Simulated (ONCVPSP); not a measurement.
# Pseudopotential generation for fluorine: ONCV, PBEsol

Aim: build the potential from the settings below, then test how well it stands in for the atom: other configurations, scattering, ghost states and the plane-wave cutoff that it needs.

The numbers are computed with ONCVPSP 4.0.1.1 (patched build) (PBEsol, scalar-relativistic, spin-unpolarised reference atom).

## Step 1: The atom and the settings

Typed settings, in words:

```
element                 : fluorine (F, Z = 9)
type                    : optimised norm-conserving Vanderbilt (ONCV)
frozen core             : [He]
valence charge          : 7
reference configuration : 2s2 2p5
partial waves           : 2s: rc 0.60 bohr, ncon 4, nbas 7, qcut 13.3 1/bohr, 3 projectors, debl 0.4 Ha; 2p: rc 1.85 bohr, ncon 4, nbas 8, qcut 7.8 1/bohr, 1 projector; d scattering state at 0.27 Ha: rc 1.60 bohr, ncon 4, nbas 9, qcut 6.1 1/bohr, 2 projectors, debl 0.9 Ha
local potential         : polynomial inside 0.50 bohr (lpopt 4, dvloc0 6 Ha)
core correction         : Teter function, fcfact 3.75, rcfact 1.55
```

The outer shells as boxes (Hund's rule for the drawing; the calculation is spin-unpolarised):

```
[He] core
2s [↑↓]
2p [↑↓][↑↓][↑ ]
```

## Step 2: Generation

F.dat reads:

```
# ATOM AND REFERENCE CONFIGURATION
# atsym  z   nc   nv     iexc    psfile
  F 9.00    1    2  -116133      upf
#
#   n    l    f
    1    0    2.00
    2    0    2.00
    2    1    5.00
#
# PSEUDOPOTENTIAL AND OPTIMIZATION
# lmax
    2
#
#   l,   rc,      ep,       ncon, nbas, qcut
    0    0.60    0.00    4    7   13.30
    1    1.85    0.00    4    8    7.80
    2    1.60    0.27    4    9    6.10
#
# LOCAL POTENTIAL
# lloc, lpopt,  rc(5),   dvloc0
    4    4    0.50    6.00
#
# VANDERBILT-KLEINMAN-BYLANDER PROJECTORs
# l, nproj, debl
    0    3    0.40
    1    1    2.00
    2    2    0.90
#
# MODEL CORE CHARGE
# icmod, fcfact, rcfact
    3    3.75    1.55
#
# LOG DERIVATIVE ANALYSIS
# epsh1, epsh2, depsh
   -3.00    5.00    0.02
#
# OUTPUT GRID
# rlmax, drl
    6.00    0.01
#
# TEST CONFIGURATIONS
# ncnf
    4
# nvcnf
#   n    l    f
    2
    2    0    2.00
    2    1    4.00
#
    2
    2    0    2.00
    2    1    3.00
#
    2
    2    0    2.00
    2    1    2.00
#
    2
    2    0    2.00
    2    1    1.00
#
```

Launch:

```
$ oncvpsp.x < F.dat > F.out
```

What the program wrote to F.out (without the consistency checks and plot data):

```text
ONCVPSP  (Optimized Norm-Conservinng Vanderbilt PSeudopotential)
scalar-relativistic version 4.0.1.1, modified

#   n    l    f        energy (Ha)
    1    0    2.00    -2.4297297E+01
    2    0    2.00    -1.0922101E+00
    2    1    5.00    -4.0614829E-01

Reference configufation results
  iterations    20
  all-electron total energy (Ha)   -9.94479506D+01

Begin loop to  construct optimized pseudo wave functions
and semi-local pseudopoentials for all angular momenta

WARNING wellstate: negative energy specified for n= 3 l=  0
WARNING scattering state with energy  0.25000000
WARNING will be used for the first projector

   Wellstate for l =  0  n =  3
     eigenvalue =   0.2500
     asymptotic potential =   0.7500
     half-point radius =  4.8182

   Wellstate for l =  0  n =  4
     eigenvalue =   0.6500
     asymptotic potential =   1.1500
     half-point radius =  6.2730

Calculating optimized projector #   1

 for l=   0

    Fraction of norm inside rc  0.173995
    Optimizing pswf for qcut=  13.27 a_B^-1,  ecut=  87.99 Ha
    Residual kinetic energy error=  1.67D-04 Ha

    Energy error per electron        Cutoff
         Ha          eV             Ha
         0.01000     0.27211       40.01
         0.00100     0.02721       55.88
         0.00010     0.00272      178.57
         0.00001     0.00027      345.59

Calculating optimized projector #   2

 for l=   0

    Fraction of norm inside rc  0.019592
    Optimizing pswf for qcut=  13.27 a_B^-1,  ecut=  87.99 Ha
    Residual kinetic energy error=  7.98D-05 Ha

    Energy error per electron        Cutoff
         Ha          eV             Ha
         0.01000     0.27211       26.03
         0.00100     0.02721       52.07
         0.00010     0.00272       83.10
         0.00001     0.00027      412.79

Calculating optimized projector #   3

 for l=   0

    Fraction of norm inside rc  0.014697
    Optimizing pswf for qcut=  13.27 a_B^-1,  ecut=  87.99 Ha
    Residual kinetic energy error=  9.89D-05 Ha

    Energy error per electron        Cutoff
         Ha          eV             Ha
         0.01000     0.27211       24.49
         0.00100     0.02721       52.83
         0.00010     0.00272       87.77
         0.00001     0.00027      404.60

Calculating optimized projector #   1

 for l=   1

    Fraction of norm inside rc  0.882790
    Optimizing pswf for qcut=   7.80 a_B^-1,  ecut=  30.46 Ha
    Residual kinetic energy error=  1.07D-06 Ha

    Energy error per electron        Cutoff
         Ha          eV             Ha
         0.01000     0.27211       17.52
         0.00100     0.02721       21.80
         0.00010     0.00272       25.16
         0.00001     0.00027       27.90

   Wellstate for l =  2  n =  3
     eigenvalue =   0.2700
     asymptotic potential =   0.7700
     half-point radius =  8.4388

   Wellstate for l =  2  n =  4
     eigenvalue =   1.1700
     asymptotic potential =   1.6700
     half-point radius =  4.9623

Calculating optimized projector #   1

 for l=   2

    Fraction of norm inside rc  0.004824
    Optimizing pswf for qcut=   6.09 a_B^-1,  ecut=  18.56 Ha
    Residual kinetic energy error=  9.12D-07 Ha

    Energy error per electron        Cutoff
         Ha          eV             Ha
         0.01000     0.27211        0.83
         0.00100     0.02721        2.76
         0.00010     0.00272        7.89
         0.00001     0.00027       13.46

Calculating optimized projector #   2

 for l=   2

    Fraction of norm inside rc  0.092175
    Optimizing pswf for qcut=   6.09 a_B^-1,  ecut=  18.56 Ha
    Residual kinetic energy error=  4.90D-05 Ha

    Energy error per electron        Cutoff
         Ha          eV             Ha
         0.01000     0.27211        5.93
         0.00100     0.02721       11.93
         0.00010     0.00272       17.10
         0.00001     0.00027       25.95

Construct Vanderbilt / Kleinmman-Bylander projectors

B matrix Hermiticity error, ll=   0
   1   2    5.1588E-05
   1   3   -5.8992E-05
   2   3    4.8030E-06

  Orthonormal projector coefficients -4.7689E+02 -6.9429E+01  9.0636E+00

B matrix Hermiticity error, ll=   2
   1   2    1.4623E-06

  Orthonormal projector coefficients -1.0167E+01 -3.0846E+00

Model core correction analysis
  based on d2Exc/dn_idn_j

d2excae - all-electron derivatives

   -5.397148D-02   -4.678444D-02
   -4.678586D-02   -4.581558D-02

d2excps - pseudofunction derivatives with no core correction

   -5.401832D-02   -4.814302D-02
   -4.814404D-02   -4.478881D-02

rms 2nd derivative error    1.089362E-03

rmatch, rhocmatch    0.3563   11.6096

Teter function model core charge with specified parameters

d2excps - pseudofunction derivatives with core correction

   -5.171813D-02   -4.681252D-02
   -4.681328D-02   -4.398588D-02

rms 2nd derivative error    1.451460E-03

Pseudoatom total energy  -23.201054

Diagnostic tests using Vanderbilt-Kleinman-Bylander pseudopotentials
  1 or more projectors used as specified by nproj input data

   l    rcore       rmatch      e in        delta e   norm test  slope test

   0   0.6031116   0.6214234  -1.0922101  -0.0000273   1.0000578   1.0000556
   0   0.6031116   0.6214234   0.2500000  -0.0000029   1.0003263   1.0003263
   0   0.6031116   0.6214234   0.6500000   0.0000037   1.0003393   1.0003393

   1   1.8570265   1.9134098  -0.4061483  -0.0000007   0.9999979   1.0000018

   2   1.6086685   1.6575111   0.2700000   0.0000056   1.0000279   1.0000279
   2   1.6086685   1.6575111   1.1700000   0.0000132   1.0000540   1.0000540

 Testing for bound ghosts
   n   l    E NL Schr. Eq   E Basis Diag.   E Cutoff

       0                      -31.843145    714.39  WARNING - GHOST(-)
   1   0       -1.092237       -0.823937    714.39

   2   1       -0.406149       -0.405486     64.59

 Testing for highly-localized positive-energy ghosts
       l    <radius>/rc     E Basis Diag.   E Cutoff

       0        0.491317       11.987977    714.39  WARNING - GHOST(+)

       2        0.959904        5.654872    169.82  WARNING - GHOST(+)

Test configuration 0

   n   l     f        eae           eps        diff
   1   0  2.0000  -24.29729709
   2   0  2.0000   -1.09221012   -1.09223744   -2.73D-05
   2   1  5.0000   -0.40614829   -0.40614904   -7.42D-07

    Total energies and differences
      AE_ref= -9.94479506D+01  AE_tst= -9.94479506D+01  dif=  0.00D+00
      PS_ref= -2.32010537D+01  PS_tst= -2.32010537D+01  dif=  3.55D-15
      PSP excitation error= -3.55D-15

Test configuration 1

   n   l     f        eae           eps        diff
   1   0  2.0000  -25.05871057
   2   0  2.0000   -1.73391728   -1.73560990   -1.69D-03
   2   1  4.0000   -1.03707069   -1.02827773    8.79D-03

    Total energies and differences
      AE_ref= -9.94479506D+01  AE_tst= -9.87380723D+01  dif=  7.10D-01
      PS_ref= -2.32010537D+01  PS_tst= -2.24941971D+01  dif=  7.07D-01
      PSP excitation error=  3.02D-03

Test configuration 2

   n   l     f        eae           eps        diff
   1   0  2.0000  -26.01773783
   2   0  2.0000   -2.48991970   -2.48224787    7.67D-03
   2   1  3.0000   -1.79621314   -1.75598807    4.02D-02

    Total energies and differences
      AE_ref= -9.94479506D+01  AE_tst= -9.73313756D+01  dif=  2.12D+00
      PS_ref= -2.32010537D+01  PS_tst= -2.11095179D+01  dif=  2.09D+00
      PSP excitation error=  2.50D-02

Test configuration 3

   n   l     f        eae           eps        diff
   1   0  2.0000  -27.15917811
   2   0  2.0000   -3.34176194   -3.30529163    3.65D-02
   2   1  2.0000   -2.66750771   -2.56126260    1.06D-01

    Total energies and differences
      AE_ref= -9.94479506D+01  AE_tst= -9.51084546D+01  dif=  4.34D+00
      PS_ref= -2.32010537D+01  PS_tst= -1.89564432D+01  dif=  4.24D+00
      PSP excitation error=  9.49D-02

Test configuration 4

   n   l     f        eae           eps        diff
   1   0  2.0000  -28.47342717
   2   0  2.0000   -4.27706586   -4.18585847    9.12D-02
   2   1  1.0000   -3.63943987   -3.42368503    2.16D-01

    Total energies and differences
      AE_ref= -9.94479506D+01  AE_tst= -9.19629854D+01  dif=  7.48D+00
      PS_ref= -2.32010537D+01  PS_tst= -1.59679572D+01  dif=  7.23D+00
      PSP excitation error=  2.52D-01
```

It took 4.1 s on 1 thread of Neoverse-V1, shared host.

The projector energies used in the s channel were -1.092, 0.250, 0.650 Ha; the program set a typed value aside.

Partial waves on a coarse radial grid (AE all-electron, PS pseudo):

```tsv
r (bohr)	2s AE	2s PS	2p AE	2p PS
0.093	-0.4512	0.0870	0.1234	0.0347
0.185	-0.2333	0.2031	0.3383	0.1317
0.278	0.1384	0.3685	0.5416	0.2780
0.370	0.4752	0.5575	0.6977	0.4487
0.463	0.7312	0.7474	0.8065	0.6232
0.555	0.8967	0.8970	0.8707	0.7756
0.648	0.9885	0.9884	0.9005	0.8929
0.740	1.0221	1.0220	0.9038	0.9639
0.833	1.0147	1.0146	0.8883	0.9896
0.925	0.9798	0.9797	0.8604	0.9756
1.018	0.9268	0.9268	0.8240	0.9317
1.110	0.8645	0.8645	0.7831	0.8707
1.203	0.7968	0.7967	0.7392	0.8018
1.295	0.7287	0.7287	0.6950	0.7343
1.388	0.6612	0.6612	0.6504	0.6717
1.480	0.5973	0.5973	0.6074	0.6170
1.573	0.5366	0.5366	0.5655	0.5687
1.665	0.4809	0.4809	0.5258	0.5265
1.758	0.4291	0.4290	0.4877	0.4878
1.850	0.3823	0.3823	0.4522	0.4522
1.943	0.3395	0.3395	0.4185	0.4185
2.035	0.3013	0.3012	0.3872	0.3872
2.128	0.2666	0.2665	0.3577	0.3577
2.220	0.2358	0.2358	0.3306	0.3306
2.313	0.2081	0.2081	0.3051	0.3051
2.405	0.1838	0.1837	0.2816	0.2816
```

Densities times 4π (e/bohr³); a dash where the program caps the true core:

```tsv
r (bohr)	pseudo valence	true core	model core
0.093	2.445	–	39.79
0.278	8.513	42.98	19.13
0.463	14.27	2.023	3.913
0.648	14.15	0.1033	0.2191
0.833	10.03	0.00557	3.521e-05
1.018	5.847	0.0003117	0.0002476
1.203	3.099	1.812e-05	4.127e-05
1.388	1.625	1.1e-06	1.333e-07
1.573	0.8864	1e-07	1.812e-06
1.758	0.5041	0	0
1.943	0.293	0	0
2.128	0.1727	0	0
2.313	0.1032	0	0
```

## Step 3: Transferability, from the output's test configurations

Energies count from the reference configuration 2s2 2p5; the error is all-electron less pseudo.

```csv
valence configuration,charge,ΔE all-electron (eV),error AE − PS (meV)
2s2 2p4,+1,19.317,+82
2s2 2p3,+2,57.594,+680
2s2 2p2,+3,118.084,+2582
2s2 2p1,+4,203.680,+6857
```

## Step 4: Scattering by logarithmic derivatives

Taken from the files of the generation run. The phase is arctan(r·R′/R) of the radial function R, unwrapped, with energies in Ha. A pole is an energy at which the radial function vanishes at the test radius. The pseudo phase is shifted by a multiple of π to meet the all-electron one at the reference energy. Levels narrower than the energy grid can be missing from the poles. The last column is the largest difference on the grid between −0.5 and +0.5 Ha.

| channel | radius (bohr) | reference (Ha) | poles AE | poles PS | window around the reference with phases within 0.05 rad (Ha) | largest difference near zero (rad) |
| --- | --- | --- | --- | --- | --- | --- |
| s | 0.61 | -1.09 | none | none | the whole range | 0.000 |
| p | 1.88 | -0.41 | -0.15, 4.16 | -0.14 | below 0.6 | 0.024 |
| d | 1.63 | 0.27 | 4.12 | 3.98 | below 4.5 | 0.000 |

Phases (rad) along the scan:

```tsv
E (Ha)	p AE	p PS	s AE	s PS
-2.98	1.286	1.286	0.005	0.005
-2.54	1.252	1.253	-0.090	-0.090
-2.10	1.203	1.205	-0.185	-0.185
-1.66	1.123	1.125	-0.280	-0.280
-1.22	0.951	0.957	-0.372	-0.372
-0.78	0.277	0.291	-0.461	-0.461
-0.34	-1.329	-1.329	-0.545	-0.545
0.10	-1.752	-1.740	-0.623	-0.623
0.54	-2.027	-1.982	-0.696	-0.696
0.98	-2.500	-2.334	-0.764	-0.764
1.42	-3.465	-3.067	-0.825	-0.825
1.86	-4.126	-3.873	-0.882	-0.882
2.30	-4.388	-4.248	-0.933	-0.933
2.74	-4.518	-4.422	-0.980	-0.980
3.18	-4.598	-4.521	-1.023	-1.023
3.62	-4.656	-4.586	-1.062	-1.062
4.06	-4.703	-4.634	-1.098	-1.098
4.50	-4.746	-4.672	-1.131	-1.131
4.94	-4.791	-4.706	-1.161	-1.161
```

## Step 5: Plane-wave cutoff and ghosts

From the same output: the cutoffs (Ha) at which the residual kinetic energy of the hardest occupied pseudo-wave falls to 1 and 0.1 mHa per electron are 56 Ha and 179 Ha.

The program's own ghost test: GHOST(-) flagged for s at -866.5 eV; GHOST(+) flagged for s at 326.2 eV, d at 153.9 eV.

Cutoff (Ha) at which the first wave of each channel reaches a given error (Ha per electron):

```tsv
error	s	p	d
1.0e-02	40.0	17.5	0.8
3.2e-03	48.3	19.8	1.2
1.0e-03	55.9	21.8	2.8
3.2e-04	64.7	23.6	5.0
1.0e-04	178.6	25.2	7.9
3.2e-05	308.1	26.5	10.8
1.0e-05	345.6	27.9	13.5
```

## Step 6: What came out

| quantity | value |
| --- | --- |
| cutoffs for 1 and 0.1 mHa per electron, occupied waves | 56 Ha and 179 Ha |
| bound ghosts | s at -866.50 eV |
| GHOST(+) flags | s at 326 eV, d at 154 eV |
| largest test error (AE − PS) | +6857 meV, for 2s2 2p1 |
| largest phase difference near zero energy, channels read | 0.024 rad |
| rms error of d²Exc/dn², without and with the model core | 1.09 and 1.45 mHa |
| projector energies reset by the program | s: -1.092, 0.250, 0.650 Ha |

What this shows: A bound ghost (s) makes it unfit for use: electrons can fall into a state that the atom doesn't have. By total energies transferability is poor: the largest error is 6857 meV on 203.7 eV, for 2s2 2p1. That test lies far up in energy; among those under 40 eV, nearer to bonding, the largest error is 82 meV. It counts as hard, with 56 Ha needed at the looser tolerance. The tighter tolerance needs 179 Ha, and converged work needs a cutoff nearer that. At the looser tolerance the 2s wave is the slowest; 2p needs 22 Ha. Near zero energy the phases of the channels with partial waves agree within 0.024 rad. The program also flags highly localised states, GHOST(+) (s, d). These are tests on the free atom; a crystal test is still owed.
